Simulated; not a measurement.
# Cs2B5: a trial structure relaxed

The task: take a trial cell of Cs2B5 to zero force and stress.

Computed with an electronic-structure code (DFT PBE, scalar-relativistic, plane waves, PAW, unless a step's input says otherwise).

### 1 Starting point

Symmetry: F-43m, No. 216, cubic system. The conventional cell has a = 8.089 Å, b = 8.089 Å, c = 8.089 Å, α = 90.00°, β = 90.00°, γ = 90.00°. Cs (site symmetry -43m) is surrounded by 4 Cs at 3.50 Å and 16 B at 3.50 to 3.61 Å. Cs (site symmetry -43m) has 4 B at 2.63 Å as nearest neighbours. B (site symmetry -43m) is surrounded by 12 B at 3.32 Å and 4 Cs at 3.50 Å. B (site symmetry 3m) has 3 B at 1.42 Å as nearest neighbours.

As a file:

```cif
data_structure
_symmetry_space_group_name_H-M 'F-43m'
_symmetry_Int_Tables_number 216
_cell_length_a 8.0889
_cell_length_b 8.0889
_cell_length_c 8.0889
_cell_angle_alpha 90.000
_cell_angle_beta 90.000
_cell_angle_gamma 90.000
_cell_volume 529.25
loop_
_atom_site_label
_atom_site_type_symbol
_atom_site_symmetry_multiplicity
_atom_site_Wyckoff_symbol
_atom_site_fract_x
_atom_site_fract_y
_atom_site_fract_z
_atom_site_occupancy
Cs1 Cs 4 c 0.25000 0.25000 0.25000 1
Cs2 Cs 4 a 0.00000 0.00000 0.00000 1
B1 B 4 b 0.50000 0.00000 0.00000 1
B2 B 16 e 0.18793 0.31207 0.68793 1
```

Recipe of the guess: random cell by space group and Wyckoff sites (F-43m, No. 216). The dimensions are guesses.

### 2 A first look at the guess

File input.yaml:

```yaml
crystal:
  lattice:
    - [0.0, 4.04443539, 4.04443539]
    - [4.04443539, 0.0, 4.04443539]
    - [4.04443539, 4.04443539, 0.0]
  atoms:
    - { symbol: Cs, position: [0.75, 0.75, 0.75] }
    - { symbol: Cs, position: [0.0, 0.0, 0.0] }
    - { symbol: B, position: [0.5, 0.5, 0.5] }
    - { symbol: B, position: [0.18793091, 0.18793091, 0.18793091] }
    - { symbol: B, position: [0.18793091, 0.18793091, 0.43620726] }
    - { symbol: B, position: [0.18793091, 0.43620726, 0.18793091] }
    - { symbol: B, position: [0.43620726, 0.18793091, 0.18793091] }
basis:
  ecutwfc: 420
kpoints:
  mp_grid: { grid: [4, 4, 4] }
hamiltonian:
  xc: pbe
scf:
  occupations: { method: gaussian, width: 0.1 }
  lower_state_search: "off"
output:
  forces: true
  stress: true
  eigenvalues: true
```

Started as:

```bash
$ dft run input.yaml --threads 1 --pin off --max-ram 2048MiB --backend cpu --events-out ev --progress --plain --runs-dir out
```

The log of the run (excerpt; [...] marks lines left out):

```text
Warning: RAYON_NUM_THREADS=1 ignored (pool sized by the plan → 1); use --threads N
[...]
Pseudopotentials: kind: paw
Pseudopotential: Cs, paw, valence charge 9, recommended cutoff 420 eV (normal), Cs.paw
Pseudopotential: B, paw, valence charge 3, recommended cutoff 420 eV (normal), B.paw
Functional definition: PBE
[...]
Crystal: 7 atoms, lattice volume = 132.313 Å³
Basis set: ecut = 420 eV, 2637 PW (Γ), exchange–correlation on 80×80×80 points (8 copies of the dense FFT grid, shifted against one another)
Bands: 24, of which v1, the nominal top of the filled ones, is band 17 counted from 1 (16 counted from 0)
Symmetry: 24 space group operations
Space group: F-43m (ITA 216), of the structure as read, at distance tolerance 5.1e-5 Å
k-points: 8 of 64 (time reversal used)
[...]
SCF iter   1: F=—  HF=-12104.155308 eV  |F-HF|=—  |Δ(HF+E_count)|=         —  Δρ=7.04e-2  dr2=2.43e1  ethr=1.77e-3  ⟨swp⟩=8.5  Hψ=1190  notcnv=0
[...]
SCF iter   9: F=-12102.169892 eV  HF=-12102.169892 eV  |F-HF|=1.15e-10  |Δ(HF+E_count)|=   7.35e-8  Δρ=2.17e-6  dr2=7.72e-9  ethr=3.03e-10  ⟨swp⟩=12.0  Hψ=1062  notcnv=0
[...]
SCF converged after 9 iterations
Free energy (F): -12102.169892 eV
[...]
E sigma→0 (E₀):  -12102.143553 eV
Entropy (-TS):   -0.052678 eV (-7.525 meV/atom)
Fermi energy:    7.044081 eV
[...]
--- Forces (eV/Å), atoms counted from 1 ---
  atom   1  Cs    -0.00000000     0.00000000    -0.00000000
  atom   2  Cs    -0.00000000     0.00000000     0.00000000
  atom   3  B     -0.00000000     0.00000000     0.00000000
  atom   4  B     -7.37623618    -7.37623618    -7.37623618
  atom   5  B      7.37623618     7.37623618    -7.37623618
  atom   6  B      7.37623618    -7.37623618     7.37623618
  atom   7  B     -7.37623618     7.37623618     7.37623618
[...]
--- Stress (GPa, compression-positive) ---
       24.136402      -0.000000       0.000000
       -0.000000      24.136402      -0.000000
        0.000000      -0.000000      24.136402
  P = ⅓ Tr σ = 24.1364 GPa (241.364 kbar)
--- Band table (eV; the first three rows and the last of 8) ---
  k-point 0: bands = ["-15.6690", "-14.7113", "-8.7508", "-3.0280", "-3.0280", "-3.0280", "-1.8115", "-1.8115", "-1.8115", "1.0544", "1.0544", "1.0544", "1.0744", "4.4708", "6.1731", "6.1731", "7.0504", "7.0504", "7.0504", "8.4622", "8.4622", "8.4622", "12.4865", "12.4865"]
[...]
```

Run time: 3.2 s. Hardware: 1 thread of Arm Neoverse V1, shared host; peak memory 0.32 GiB.

Read-out: pressure 24.1 GPa, largest force 12.78 eV/Å, gap on this mesh none (metal). A cheap, loose relaxation comes first.

### 3 Rough relaxation on the coarse mesh

input.yaml: that of step 2 with these lines changed.

```diff
@@ -26 +26,6 @@
   eigenvalues: true
+relax:
+  adjacent_minimum: "off"
+  f_tol: 0.04
+  max_steps: 70
+  cell: { stress_tol: 0.4 }
```

Started as:

```bash
$ dft run input.yaml --threads 1 --pin off --max-ram 2048MiB --backend cpu --events-out ev --progress --plain --runs-dir out
```

The log of the run:

```text
Warning: RAYON_NUM_THREADS=1 ignored (pool sized by the plan → 1); use --threads N
Engine: dft, aarch64-unknown-linux-gnu
[... 4 set-up lines as earlier in the session ...]
  parameter kappa = 0.804
  parameter beta = 0.06672455060314922
  exchange = pbe_x(kappa = kappa, mu = beta*pi^2/3)
  correlation = pbe_c(beta = beta)
Crystal: 7 atoms, lattice volume = 132.313 Å³
Basis set: ecut = 420 eV, 2637 PW (Γ), exchange–correlation on 80×80×80 points (8 copies of the dense FFT grid, shifted against one another)
Bands: 24, of which v1, the nominal top of the filled ones, is band 17 counted from 1 (16 counted from 0)
[... 2 set-up lines as earlier in the session ...]
k-points: 8 of 64 (time reversal used)
Non-local potential: Cs, projectors of the file, l = 0: 3, l = 1: 2, l = 2: 2, l = 3: 2
Non-local potential: B, projectors of the file, l = 0: 2, l = 1: 2, l = 2: 1
PAW form: soft (Blöchl's): semilocal exchange-correlation on the pseudo side does not see the compensation charge
PAW one-centre angular grid: Cs, 194 points (default); XC on 64 Gauss nodes
PAW one-centre angular grid: B, 110 points (default); XC on 64 Gauss nodes
Initial density: superposition of atomic densities (neutral atoms: chi_scale 0, normalization atom), corrected by the library's trained network
Initial wavefunctions: pseudopotential atomic-orbital guess
Functional: x = pbe(κ = 0.804, μ = 0.2195149727645171), c = pbe(β = 0.06672455060314922)
SCF iter   1: F=—  HF=-12104.155291 eV  |F-HF|=—  |Δ(HF+E_count)|=         —  Δρ=7.04e-2  dr2=2.43e1  ethr=1.77e-3  ⟨swp⟩=8.4  Hψ=1183  notcnv=0
preconditioner: auto → Kerker (q_TF=auto, 2.165 Å⁻¹)  [metal: Δε(μ)=0.058 eV  Ē_g=8.544 eV  σ=0.100 eV  W_gap=0.32  n_scr=14 (ndim 8)  ℏωp=17.4 eV  f_vac=0.000  D(μ)=5.28/eV (n_scr^D=50)]
SCF iter   2: F=—  HF=-12102.501844 eV  |F-HF|=—  |Δ(HF+E_count)|=    1.65e0  Δρ=2.87e-2  dr2=4.16e0  ethr=1.77e-3  ⟨swp⟩=3.0  Hψ=356  notcnv=0  defer=14
SCF iter   3: F=—  HF=-12102.165152 eV  |F-HF|=—  |Δ(HF+E_count)|=   3.37e-1  Δρ=6.19e-3  dr2=8.28e-2  ethr=1.77e-3  ⟨swp⟩=2.2  Hψ=255  notcnv=0  defer=14
SCF iter   4: F=—  HF=-12102.170143 eV  |F-HF|=—  |Δ(HF+E_count)|=   4.99e-3  Δρ=1.43e-3  dr2=5.89e-3  ethr=2.51e-4  ⟨swp⟩=2.2  Hψ=421  notcnv=0  defer=12
SCF iter   5: F=—  HF=-12102.170147 eV  |F-HF|=—  |Δ(HF+E_count)|=   3.66e-6  Δρ=5.28e-4  dr2=1.12e-3  ethr=1.78e-5  ⟨swp⟩=2.4  Hψ=252  notcnv=0  defer=12
SCF iter   6: F=—  HF=-12102.169898 eV  |F-HF|=—  |Δ(HF+E_count)|=   2.49e-4  Δρ=1.29e-4  dr2=6.19e-5  ethr=3.40e-6  ⟨swp⟩=2.0  Hψ=268  notcnv=0  defer=12
SCF iter   7: F=—  HF=-12102.169892 eV  |F-HF|=—  |Δ(HF+E_count)|=   5.67e-6  Δρ=4.05e-5  dr2=4.20e-6  ethr=1.88e-7  ⟨swp⟩=2.0  Hψ=321  notcnv=0  defer=12
SCF iter   8: F=—  HF=-12102.169892 eV  |F-HF|=—  |Δ(HF+E_count)|=   1.47e-7  Δρ=8.74e-6  dr2=1.05e-7  ethr=1.27e-8  ⟨swp⟩=2.4  Hψ=303  notcnv=0  defer=12
SCF iter   9: F=-12102.169892 eV  HF=-12102.169892 eV  |F-HF|=1.44e-10  |Δ(HF+E_count)|=   7.37e-8  Δρ=2.17e-6  dr2=7.82e-9  ethr=3.03e-10  ⟨swp⟩=12.2  Hψ=1065  notcnv=0
SCF 1 converged in 9 iterations: F = -12102.169892 eV  dr2 = 7.82e-9
relax step   1: F+E_penalty+E_count = -12102.16989221 eV  Δ(F+E_penalty+E_count) = +0.000e0 eV  max|allowed force component| = 7.376e0 eV/Å  Δτ_max = 0.0000 Å  P = +24.136 GPa  Ω = 132.313 Å³  (9 SCF iters, dr2 threshold 1.00e-7 eV, accepted)
Crystal: 7 atoms, lattice volume = 152.733 Å³
Basis set: ecut = 420 eV, 2975 PW (Γ), exchange–correlation on 80×80×80 points (8 copies of the dense FFT grid, shifted against one another)
Initial density: handed on by an earlier stage of this run
Initial wavefunctions: those handed on with the density
SCF iter   1: F=—  HF=-12106.353761 eV  |F-HF|=—  |Δ(HF+E_count)|=         —  Δρ=4.66e-2  dr2=1.21e1  ethr=3.10e-3  ⟨swp⟩=7.1  Hψ=936  notcnv=0
preconditioner: auto → Kerker (q_TF=auto, 2.113 Å⁻¹)  [metal: Δε(μ)=0.125 eV  Ē_g=8.074 eV  σ=0.100 eV  W_gap=0.49  n_scr=26 (ndim 8)  ℏωp=16.2 eV  f_vac=0.000  D(μ)=5.21/eV (n_scr^D=50)]
SCF iter   2: F=—  HF=-12105.347891 eV  |F-HF|=—  |Δ(HF+E_count)|=    1.01e0  Δρ=2.72e-2  dr2=4.08e0  ethr=3.10e-3  ⟨swp⟩=2.5  Hψ=368  notcnv=0  defer=5
SCF iter   3: F=—  HF=-12104.842192 eV  |F-HF|=—  |Δ(HF+E_count)|=   5.06e-1  Δρ=5.68e-3  dr2=5.29e-2  ethr=3.10e-3  ⟨swp⟩=3.0  Hψ=373  notcnv=0  defer=6
SCF iter   4: F=—  HF=-12104.853893 eV  |F-HF|=—  |Δ(HF+E_count)|=   1.17e-2  Δρ=2.27e-3  dr2=2.35e-2  ethr=1.60e-4  ⟨swp⟩=2.4  Hψ=365  notcnv=0  defer=8
SCF iter   5: F=—  HF=-12104.850651 eV  |F-HF|=—  |Δ(HF+E_count)|=   3.24e-3  Δρ=1.03e-3  dr2=4.76e-3  ethr=7.12e-5  ⟨swp⟩=1.9  Hψ=209  notcnv=0  defer=8
SCF iter   6: F=—  HF=-12104.850071 eV  |F-HF|=—  |Δ(HF+E_count)|=   5.80e-4  Δρ=2.66e-4  dr2=3.26e-4  ethr=1.44e-5  ⟨swp⟩=2.0  Hψ=231  notcnv=0  defer=8
SCF iter   7: F=—  HF=-12104.850058 eV  |F-HF|=—  |Δ(HF+E_count)|=   1.35e-5  Δρ=6.24e-5  dr2=1.43e-5  ethr=9.89e-7  ⟨swp⟩=1.6  Hψ=238  notcnv=0  defer=8
SCF iter   8: F=—  HF=-12104.850057 eV  |F-HF|=—  |Δ(HF+E_count)|=   7.28e-7  Δρ=1.91e-5  dr2=1.43e-6  ethr=4.32e-8  ⟨swp⟩=2.1  Hψ=310  notcnv=0  defer=8
SCF iter   9: F=-12104.850057 eV  HF=-12104.850057 eV  |F-HF|=1.32e-8  |Δ(HF+E_count)|=   1.95e-7  Δρ=4.39e-6  dr2=5.95e-8  ethr=2.12e-9  ⟨swp⟩=11.9  Hψ=946  notcnv=0
SCF 2 converged in 9 iterations: F = -12104.850057 eV  dr2 = 5.95e-8
relax step   2: F+E_penalty+E_count = -12104.85005667 eV  Δ(F+E_penalty+E_count) = -2.680e0 eV  max|allowed force component| = 3.847e0 eV/Å  Δτ_max = 0.0126 Å  P = +11.591 GPa  Ω = 152.733 Å³  energy of the carried Pulay correction = -8.751e-3 eV  (9 SCF iters, dr2 threshold 7.00e-7 eV, accepted)
Crystal: 7 atoms, lattice volume = 173.631 Å³
Basis set: ecut = 420 eV, 3383 PW (Γ), exchange–correlation on 80×80×80 points (8 copies of the dense FFT grid, shifted against one another)
SCF iter   1: F=—  HF=-12107.325586 eV  |F-HF|=—  |Δ(HF+E_count)|=         —  Δρ=3.83e-2  dr2=9.97e0  ethr=3.10e-3  ⟨swp⟩=6.9  Hψ=976  notcnv=0
preconditioner: auto → Resta (q_TF=auto, 2.069 Å⁻¹)  ε∞=4.8  [insulator: Δε(μ)=0.097 eV  Ē_g=7.772 eV  σ=0.100 eV  W_gap=0.50  n_scr=26 (ndim 8)  ℏωp=15.2 eV  f_vac=0.000  D(μ)=7.09/eV (n_scr^D=58)  ε∞_Penn≈4.8]
SCF iter   2: F=—  HF=-12106.466772 eV  |F-HF|=—  |Δ(HF+E_count)|=   8.59e-1  Δρ=1.95e-2  dr2=2.35e0  ethr=3.10e-3  ⟨swp⟩=2.0  Hψ=352  notcnv=0  defer=7
preconditioner: auto → Kerker (q_TF=auto, 2.069 Å⁻¹)  [metal: Δε(μ)=0.045 eV  Ē_g=7.805 eV  σ=0.100 eV  W_gap=0.25  n_scr=26 (ndim 8)  ℏωp=15.2 eV  f_vac=0.000  D(μ)=13.48/eV (n_scr^D=168)]
SCF iter   3: F=—  HF=-12106.198896 eV  |F-HF|=—  |Δ(HF+E_count)|=   2.68e-1  Δρ=4.82e-3  dr2=3.61e-2  ethr=3.10e-3  ⟨swp⟩=2.0  Hψ=279  notcnv=0  defer=8
SCF iter   4: F=—  HF=-12106.208852 eV  |F-HF|=—  |Δ(HF+E_count)|=   9.96e-3  Δρ=1.65e-3  dr2=7.99e-3  ethr=1.10e-4  ⟨swp⟩=2.2  Hψ=367  notcnv=0  defer=9
SCF iter   5: F=—  HF=-12106.210800 eV  |F-HF|=—  |Δ(HF+E_count)|=   1.95e-3  Δρ=6.52e-4  dr2=1.42e-3  ethr=2.42e-5  ⟨swp⟩=2.0  Hψ=229  notcnv=0  defer=9
SCF iter   6: F=—  HF=-12106.210816 eV  |F-HF|=—  |Δ(HF+E_count)|=   1.63e-5  Δρ=1.27e-4  dr2=6.09e-5  ethr=4.30e-6  ⟨swp⟩=2.2  Hψ=263  notcnv=0  defer=9
SCF iter   7: F=—  HF=-12106.210825 eV  |F-HF|=—  |Δ(HF+E_count)|=   8.88e-6  Δρ=3.39e-5  dr2=5.70e-6  ethr=1.85e-7  ⟨swp⟩=2.0  Hψ=297  notcnv=0  defer=9
SCF iter   8: F=-12106.210825 eV  HF=-12106.210825 eV  |F-HF|=2.63e-7  |Δ(HF+E_count)|=   8.06e-8  Δρ=9.37e-6  dr2=5.31e-7  ethr=2.12e-9  ⟨swp⟩=12.0  Hψ=1069  notcnv=0
SCF 3 converged in 8 iterations: F = -12106.210825 eV  dr2 = 5.31e-7
relax step   3: F+E_penalty+E_count = -12106.21082472 eV  Δ(F+E_penalty+E_count) = -1.361e0 eV  max|allowed force component| = 1.013e0 eV/Å  Δτ_max = 0.0263 Å  P = +3.337 GPa  Ω = 173.631 Å³  energy of the carried Pulay correction = -1.651e-2 eV  (8 SCF iters, dr2 threshold 7.00e-7 eV, accepted)
[... 13 lines left out ...]
relax step   4: F+E_penalty+E_count = -12106.39045294 eV  Δ(F+E_penalty+E_count) = -1.796e-1 eV  max|allowed force component| = 2.716e-1 eV/Å  Δτ_max = 0.0020 Å  P = +0.844 GPa  Ω = 187.512 Å³  energy of the carried Pulay correction = -2.111e-2 eV  (8 SCF iters, dr2 threshold 7.00e-7 eV, accepted)
[... 12 lines left out ...]
relax step   5: F+E_penalty+E_count = -12106.40498647 eV  Δ(F+E_penalty+E_count) = -1.453e-2 eV  max|allowed force component| = 3.468e-2 eV/Å  Δτ_max = 0.0014 Å  P = +0.104 GPa  Ω = 192.475 Å³  energy of the carried Pulay correction = -2.266e-2 eV  (7 SCF iters, dr2 threshold 7.00e-7 eV, accepted)
[... 11 lines left out ...]
relax step   6: F+E_penalty+E_count = -12106.50481319 eV  Δ(F+E_penalty+E_count) = -9.983e-2 eV  max|allowed force component| = 4.486e-2 eV/Å  Δτ_max = 0.0000 Å  P = +0.561 GPa  Ω = 192.475 Å³  stress off target by 5.61e-1 GPa  SCF on the basis re-selected at this cell (its energy is not comparable with the rows above)  (6 SCF iters)
[... 12 lines left out ...]
relax step   7: F+E_penalty+E_count = -12106.51562522 eV  Δ(F+E_penalty+E_count) = -1.081e-2 eV  max|allowed force component| = 6.228e-3 eV/Å  Δτ_max = 0.0074 Å  P = +0.114 GPa  Ω = 199.550 Å³  energy of the carried Pulay correction = -2.733e-3 eV  (6 SCF iters, dr2 threshold 7.00e-7 eV, accepted)
iter 1 solved again at ethr=5.50e-6 eV; its pass at ethr=3.10e-3 eV (dr2=1.82e-3 eV) is discarded
SCF iter   1: F=—  HF=-12106.518302 eV  |F-HF|=—  |Δ(HF+E_count)|=         —  Δρ=4.62e-5  dr2=8.78e-7  ethr=5.50e-6  ⟨swp⟩=2.9  Hψ=1580  notcnv=0
eigensolver tolerance schedule: the retry pair's looser diagonalisation over-reported the residual by 2066.43 of it (diagonalisation noise at an unbounded share of the residual, at the tolerance the schedule requests for it); recorded, not acted on — ethr = c·dr2/N_el stays at c = 1.0e-1
preconditioner: auto → Kerker (q_TF=auto, 2.021 Å⁻¹)  [metal: Δε(μ)=0.027 eV  Ē_g=7.634 eV  σ=0.100 eV  W_gap=0.15  n_scr=26 (ndim 8)  ℏωp=14.2 eV  f_vac=0.000  D(μ)=12.71/eV (n_scr^D=136)]
SCF iter   2: F=—  HF=-12106.518346 eV  |F-HF|=—  |Δ(HF+E_count)|=   4.31e-5  Δρ=2.52e-5  dr2=3.07e-7  ethr=2.66e-9  ⟨swp⟩=3.1  Hψ=406  notcnv=0
SCF iter   3: F=—  HF=-12106.518347 eV  |F-HF|=—  |Δ(HF+E_count)|=   1.95e-6  Δρ=3.10e-6  dr2=5.03e-8  ethr=9.31e-10  ⟨swp⟩=2.0  Hψ=313  notcnv=0
SCF iter   4: F=—  HF=-12106.518347 eV  |F-HF|=—  |Δ(HF+E_count)|=   2.46e-8  Δρ=1.52e-6  dr2=1.17e-8  ethr=1.52e-10  ⟨swp⟩=2.0  Hψ=256  notcnv=0
iter 5 did not close the SCF: its close was put off for the readings that it lacked (scf_convergence_deferred on its scf_iter line)
SCF iter   5: F=-12106.518347 eV  HF=-12106.518347 eV  |F-HF|=2.56e-10  |Δ(HF+E_count)|=   2.32e-9  Δρ=4.24e-7  dr2=9.02e-10  ethr=3.53e-11  ⟨swp⟩=2.1  Hψ=306  notcnv=0
SCF iter   6: F=-12106.518347 eV  HF=-12106.518347 eV  |F-HF|=0.00e0  |Δ(HF+E_count)|=  3.46e-11  Δρ=1.50e-7  dr2=8.39e-11  ethr=2.73e-12  ⟨swp⟩=4.5  Hψ=888  notcnv=0
SCF 8 converged in 6 iterations: F = -12106.518347 eV  dr2 = 8.39e-11
relax step   8: F+E_penalty+E_count = -12106.51834748 eV  Δ(F+E_penalty+E_count) = -2.722e-3 eV  max|allowed force component| = 6.655e-3 eV/Å  Δτ_max = 0.0000 Å  P = +0.114 GPa  Ω = 199.550 Å³  stress off target by 1.14e-1 GPa  SCF on the basis re-selected at this cell (its energy is not comparable with the rows above)  (6 SCF iters)
basis re-selected at this cell: Δ(F+E_penalty+E_count) = -2.722e-3 eV, ΔP = +0.000 GPa vs the last step (what re-selecting the basis moved, of the pressure what is left beyond the Pulay correction that the steps carried, after the strain that the cell walked since its last selection, with what the two solves' SCF thresholds leave and, on support functions, any second-order correction that the steps lacked; it is no measure of the basis error at this ecutwfc). This SCF's stress stands 1.14e-1 GPa from its target on what of the cell is left free (relax.cell.stress_tol is 4.00e-1 GPa) and its largest allowed force component is 6.65e-3 eV/Å (relax.f_tol is 4.00e-2 eV/Å): within both
SCF converged after 6 iterations
Free energy (F): -12106.518347 eV
Harris-Foulkes:  -12106.518347 eV  (|F-HF|=0.00e0)
Internal energy: -12106.454808 eV  (E = F + TS)
E sigma→0 (E₀):  -12106.486578 eV
Entropy (-TS):   -0.063540 eV (-9.077 meV/atom)
Fermi energy:    3.541490 eV
--- Per-component energies (eV) ---
  E_band       = -151.038433
  E_kinetic    = 493.205924
  E_local      = -863.273696  (includes V_loc(G=0)·N_el)
  E_nonlocal   = 129.255223
  E_hartree    = 284.004557
  E_xc         = -494.395409
  E_vxc        = -423.722694  (∫ρ·V_xc dr)
  E_paw        = -10526.013553  (= ΣΔE_a)
  E_vpaw       = -54.512278  (= ΣTr[D̂ρ^β])
  E_aug_tail   = -0.000013  (compensation charges beyond the density's cutoff)
  E_ewald      = -1129.237841
  E_smearing   = -0.063540  (= −TS)
  E_closure    = -0.000000  (closes the sum)
  Σ components = -12106.518347   (vs F -12106.518347, Δ=0.00e0)
--- Forces (eV/Å), atoms counted from 1 ---
  atom   1  Cs    -0.00000000     0.00000000     0.00000000
  atom   2  Cs    -0.00000000    -0.00000000    -0.00000000
  atom   3  B      0.00000000     0.00000000     0.00000000
  atom   4  B      0.00665495     0.00665495     0.00665495
  atom   5  B     -0.00665495    -0.00665495     0.00665495
  atom   6  B     -0.00665495     0.00665495    -0.00665495
  atom   7  B      0.00665495    -0.00665495    -0.00665495
  max |Σ_I F_I| component: 4.82e-16 eV/Å
--- Stress (GPa, compression-positive) ---
        0.114259       0.000000       0.000000
        0.000000       0.114259      -0.000000
        0.000000      -0.000000       0.114259
  P = ⅓ Tr σ = 0.1143 GPa (1.143 kbar)
--- Band table (eV; the first three rows and the last of 8) ---
  k-point 0: bands = ["-18.8612", "-18.1892", "-9.5227", "-5.7768", "-5.7768", "-5.7768", "-5.2072", "-5.2072", "-5.2072", "-1.8599", "-1.3802", "-1.3802", "-1.3802", "1.2655", "3.4068", "3.4068", "3.4096", "3.4096", "3.4096", "4.6119", "4.6119", "4.6119", "7.9818", "8.1476"]
  k-point 1: bands = ["-18.8567", "-18.1940", "-9.5275", "-5.8110", "-5.8110", "-5.8088", "-5.1823", "-5.1741", "-5.1741", "-1.9781", "-1.3743", "-1.3743", "-1.1683", "1.3102", "3.3098", "3.3098", "3.4480", "3.7570", "3.7570", "4.4531", "4.5005", "4.5005", "7.4287", "7.7217"]
  k-point 2: bands = ["-18.8522", "-18.1988", "-9.5324", "-5.8415", "-5.8415", "-5.8271", "-5.1749", "-5.1449", "-5.1449", "-2.0030", "-1.3667", "-1.3667", "-1.0860", "1.4685", "3.3676", "3.4518", "3.4518", "3.7733", "3.7733", "4.3583", "4.4903", "4.4903", "7.2867", "7.4784"]
  k-point 7: bands = ["-18.8492", "-18.2021", "-9.5333", "-5.9468", "-5.8937", "-5.6996", "-5.3412", "-5.0676", "-5.0455", "-2.0038", "-1.4693", "-1.2898", "-0.8741", "1.4557", "3.1484", "3.3076", "3.7419", "3.7615", "3.9239", "4.0799", "4.4281", "4.5004", "6.9456", "7.6414"]
--- Relaxed structure (6 steps of the walk, 6 accepted, 2 SCFs on fresh bases) ---
  F+E_penalty+E_count = -12106.51834748 eV   max|allowed force component| = 6.655e-3 eV/Å   (the final SCF, on the basis selected at the relaxed cell)
  cell:  # Å, volume = 199.5502 Å³
    - [-3.923436465329604e-33, 4.638106732892243, 4.638106732892243]
    - [4.638106732892243, 1.4432641283176758e-32, 4.638106732892243]
    - [4.638106732892243, 4.638106732892243, 1.589756074263424e-32]
  atoms:
    - { symbol: Cs, position: [0.7500000000000001, 0.7500000000000001, 0.7500000000000001] }
    - { symbol: Cs, position: [4.929354066285231e-17, 4.950033949937924e-17, 4.9848833835007934e-17] }
    - { symbol: B, position: [0.5, 0.5, 0.5] }
    - { symbol: B, position: [0.18543994925790935, 0.18543994925790935, 0.18543994925790935] }
    - { symbol: B, position: [0.18543994925790935, 0.18543994925790935, 0.44368015222627205] }
    - { symbol: B, position: [0.18543994925790935, 0.44368015222627205, 0.1854399492579093] }
    - { symbol: B, position: [0.44368015222627205, 0.18543994925790935, 0.1854399492579093] }
```

Wall time 27 s (1 thread of Arm Neoverse V1, shared host); peak memory 0.38 GiB.

Relaxation path:

| step | E - E(step 1) (eV/cell) | largest force component (eV/Å) | pressure (GPa) | volume (Å³) |
| --- | --- | --- | --- | --- |
| 1 | 0.0000 | 7.3762 | 24.14 | 132.31 |
| 2 | -2.6802 | 3.8472 | 11.59 | 152.73 |
| 3 | -4.0409 | 1.0126 | 3.34 | 173.63 |
| 4 | -4.2206 | 0.2716 | 0.84 | 187.51 |
| 5 | -4.2351 | 0.0347 | 0.10 | 192.48 |
| 6 | -4.3349 | 0.0449 | 0.56 | 192.48 |
| 7 | -4.3457 | 0.0062 | 0.11 | 199.55 |
| 8 | -4.3485 | 0.0067 | 0.11 | 199.55 |

Step 1 is the start. Steps 6, 8 each repeat the geometry before them on a plane-wave basis chosen anew, so the energy can jump there without any move.

Lengths and angles in the start's conventional setting:

|  | before | after | change |
| --- | --- | --- | --- |
| a (Å) | 8.089 | 9.276 | +14.7 % |
| b (Å) | 8.089 | 9.276 | +14.7 % |
| c (Å) | 8.089 | 9.276 | +14.7 % |
| volume (Å³/atom) | 18.90 | 28.51 | +50.8 % |
| shortest distance (Å) | 1.420 | 1.694 | +19.3 % |
| space group (0.01 Å) | F-43m | F-43m | same |

Forces and stress were held to the start's 24 operations: a distortion of lower symmetry was not tested.

[end of part 1 of 2]
